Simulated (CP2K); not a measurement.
**PM3 run of C2HF3O2 (trifluoroacetic acid)**

Aim: the vertical singlet–triplet gap of C2HF3O2 (trifluoroacetic acid) at PM3, from 2 runs. 

Program for the calculation: CP2K 2026.2.

1 further run of the same task is left out (set aside as unsound or not needed).

## 1. The system as given

C2HF3O2: 8 atoms, total charge 0, spin state singlet. SMILES: `O=C(O)C(F)(F)F`. The coordinates come from a GFN2-xTB relaxation. This is one conformer, not always the lowest.

Bond lengths: O1–C2 1.190 Å, C2–O3 1.317 Å, C2–C4 1.560 Å, C4–F5 1.329 Å, C4–F6 1.337 Å, C4–F7 1.337 Å, O3–H8 0.973 Å. Angles: O1–C2–O3 127.0°, O1–C2–C4 123.5°, O3–C2–C4 109.4°, C2–C4–F5 111.4°, C2–C4–F6 111.1°, C2–C4–F7 111.0°, F5–C4–F6 107.9°, F5–C4–F7 107.8°, F6–C4–F7 107.5°, C2–O3–H8 112.1°.

## 2. The energy at PM3

The input, gas.inp:

```
&GLOBAL
  PROJECT_NAME gas
  RUN_TYPE ENERGY
  PRINT_LEVEL MEDIUM
&END GLOBAL
&FORCE_EVAL
  METHOD QUICKSTEP
  &DFT
    CHARGE 0
    MULTIPLICITY 1
    # Quickstep
    &QS
      METHOD PM3
      EPS_DEFAULT 1.0E-10
      &SE
        &COULOMB
          CUTOFF [angstrom] 50
          RC_RANGE [angstrom] 0
        &END COULOMB
        &EXCHANGE
          CUTOFF [angstrom] 50
          RC_RANGE [angstrom] 0
        &END EXCHANGE
      &END SE
    &END QS
    &POISSON
      PERIODIC NONE
      POISSON_SOLVER ANALYTIC
    &END POISSON
    # self-consistent field
    &SCF
      SCF_GUESS ATOMIC
      EPS_SCF 1.0E-06
      MAX_SCF 100
      &DIAGONALIZATION
        ALGORITHM STANDARD
      &END DIAGONALIZATION
      &MIXING
        METHOD DIRECT_P_MIXING
        ALPHA 0.4
      &END MIXING
    &END SCF
    # extra output
    &PRINT
      &MOMENTS
        PERIODIC F
        REFERENCE COM
        MAX_MOMENT 1
      &END MOMENTS
      &MO ON
        ENERGIES T
        OCCUPATION_NUMBERS T
        NDIGITS 6
        &EACH
          QS_SCF 0
        &END EACH
        ADD_LAST NUMERIC
      &END MO
      &HIRSHFELD OFF
      &END HIRSHFELD
    &END PRINT
  &END DFT
  # structure
  &SUBSYS
    # box in angstrom
    &CELL
      ABC [angstrom] 14.9 15.7 14.6
      PERIODIC NONE
    &END CELL
    &COORD
      O      1.722320    -0.318620     0.209600
      C      0.532580    -0.356930     0.214640
      O     -0.228650    -1.293700     0.740610
      C     -0.368010     0.741380    -0.430980
      F      0.361470     1.725630    -0.947290
      F     -1.196750     1.275490     0.471380
      F     -1.117830     0.229130    -1.412310
      H      0.294870    -2.002390     1.154340
    &END COORD
    &TOPOLOGY
      &CENTER_COORDINATES
      &END CENTER_COORDINATES
    &END TOPOLOGY
  &END SUBSYS
&END FORCE_EVAL
```

Started as:

```
$ OMP_NUM_THREADS=1 cp2k.psmp -i gas.inp -o gas.out
```

The program printed, shortened:

```text
CP2K| version string:                                       CP2K version 2026.2
[...]
 GLOBAL| Method name                                                        CP2K
[...]
 GLOBAL| Run type                                                         ENERGY
[...]
                             - Atoms:                                          8
[...]
                             - Spherical basis functions:                     29
[...]
 Number of electrons:                                                         42
[...]
     1 P_Mix/Diag. 0.40E+00    0.0     0.68707177       -72.2226161566 -7.22E+01
[...]
    17 DIIS/Diag.  0.17E-06    0.0     0.00000013       -79.4482805639 -4.28E-12
  *** SCF run converged in    17 steps ***
  Core-core repulsion energy [eV]:                           4313.72193868755403
  Core Hamiltonian energy [eV]:                             -3668.65414445481292
  Two-electron integral energy [eV]:                        -5613.93090679815668
  Electronic energy [eV]:                                   -6475.61959785389081
  Total energy [eV]:                                        -2161.89765916633723
  Atomic reference energy [eV]:                              2151.47230230482273
  Heat of formation [kcal/mol]:                              -240.41445961756685
[...]
 SE_DIPOLE| Moment [Debye]          0.23176539       1.83405012      -1.05630589
 SE_DIPOLE| Derivative [a.u.]       0.00000000       0.00000000       0.00000000
 ENERGY| Total FORCE_EVAL ( QS ) energy [hartree]            -79.448280563851256
[...]
```

Run time: 1.2 s. Hardware: 1 thread of Intel Xeon Platinum 8488C (Sapphire Rapids), shared host; peak memory 0.19 GiB.

## 3. The triplet at the same level

The input, gas.inp:

```
&GLOBAL
    PROJECT_NAME gas
    RUN_TYPE ENERGY
    PRINT_LEVEL MEDIUM
&END GLOBAL

&FORCE_EVAL
    METHOD QS
    &DFT
        CHARGE 0
        MULTIPLICITY 3
        UKS T
        &QS
            METHOD PM3
            EPS_DEFAULT 1.0E-10
            &SE
                &COULOMB
                    CUTOFF [angstrom] 50
                    RC_RANGE [angstrom] 0
                &END COULOMB
                &EXCHANGE
                    CUTOFF [angstrom] 50
                    RC_RANGE [angstrom] 0
                &END EXCHANGE
            &END SE
        &END QS
        &POISSON
            PERIODIC NONE
            POISSON_SOLVER ANALYTIC
        &END POISSON
        &SCF
            SCF_GUESS ATOMIC
            EPS_SCF 1.0E-06
            MAX_SCF 50
            &OT ON
                MINIMIZER DIIS
                PRECONDITIONER FULL_ALL
            &END OT
            &OUTER_SCF
                EPS_SCF 1.0E-06
                MAX_SCF 8
            &END OUTER_SCF
        &END SCF
        &PRINT
            &MOMENTS
                PERIODIC F
                REFERENCE COM
                MAX_MOMENT 1
            &END MOMENTS
            &MO_CUBES
                NLUMO 5
                NHOMO -1
                WRITE_CUBE F
            &END MO_CUBES
            &HIRSHFELD OFF
            &END HIRSHFELD
        &END PRINT
    &END DFT
    &SUBSYS
        &CELL
            ABC [angstrom] 14.9 15.7 14.6
            PERIODIC NONE
        &END CELL
        &COORD
            O      1.722320    -0.318620     0.209600
            C      0.532580    -0.356930     0.214640
            O     -0.228650    -1.293700     0.740610
            C     -0.368010     0.741380    -0.430980
            F      0.361470     1.725630    -0.947290
            F     -1.196750     1.275490     0.471380
            F     -1.117830     0.229130    -1.412310
            H      0.294870    -2.002390     1.154340
        &END COORD
        &TOPOLOGY
            &CENTER_COORDINATES
            &END CENTER_COORDINATES
        &END TOPOLOGY
    &END SUBSYS
&END FORCE_EVAL
```

Started as:

```
$ OMP_NUM_THREADS=1 cp2k.psmp gas.inp > gas.out
```

The program printed, shortened:

```text
CP2K| version string:                                       CP2K version 2026.2
[...]
 GLOBAL| Method name                                                        CP2K
[...]
 GLOBAL| Run type                                                         ENERGY
[...]
                             - Atoms:                                          8
[...]
                             - Spherical basis functions:                     29
[...]
 Number of electrons:                                                         22
[...]
     1 OT DIIS     0.15E+00    0.0     0.18199379       -72.8374870695 -7.28E+01
[...]
    36 OT DIIS     0.15E+00    0.0     0.00000054       -79.3251921969 -5.26E-09
  *** SCF run converged in    36 steps ***
  Core-core repulsion energy [eV]:                           4313.72193868755403
  Core Hamiltonian energy [eV]:                             -3648.78661555238250
  Two-electron integral energy [eV]:                        -5646.96715500049140
  Electronic energy [eV]:                                   -6472.27019305262820
  Total energy [eV]:                                        -2158.54825436507417
  Atomic reference energy [eV]:                              2151.47230230482273
  Heat of formation [kcal/mol]:                              -163.17534387000822
[...]
 SE_DIPOLE| Moment [Debye]         -1.06571483       1.55360980      -0.91067139
 SE_DIPOLE| Derivative [a.u.]       0.00000000       0.00000000       0.00000000
 *** WARNING in qs_scf_post_se.F:140 :: Printing of MO cube files not ***
 *** implemented for Semi-Empirical method.                           ***
 ENERGY| Total FORCE_EVAL ( QS ) energy [hartree]            -79.325192196904567
[...]
```

Run time: 3.3 s. Hardware: 1 thread of Intel Xeon Platinum 8488C (Sapphire Rapids), shared host; peak memory 0.19 GiB.

## 4. What came out

At PM3:

```
                                        quantity            value
                           singlet: total energy     -79.44828 Eh
                          singlet: dipole moment           2.13 D
                            singlet: HOMO energy        -12.31 eV
                      singlet: heat of formation  -240.4 kcal/mol
                           triplet: total energy     -79.32519 Eh
                          triplet: dipole moment           2.09 D
                      triplet: heat of formation  -163.2 kcal/mol
vertical energy of the triplet above the singlet         3.349 eV
```

At this shape the triplet lies 3.35 eV (77 kcal/mol) above the singlet.
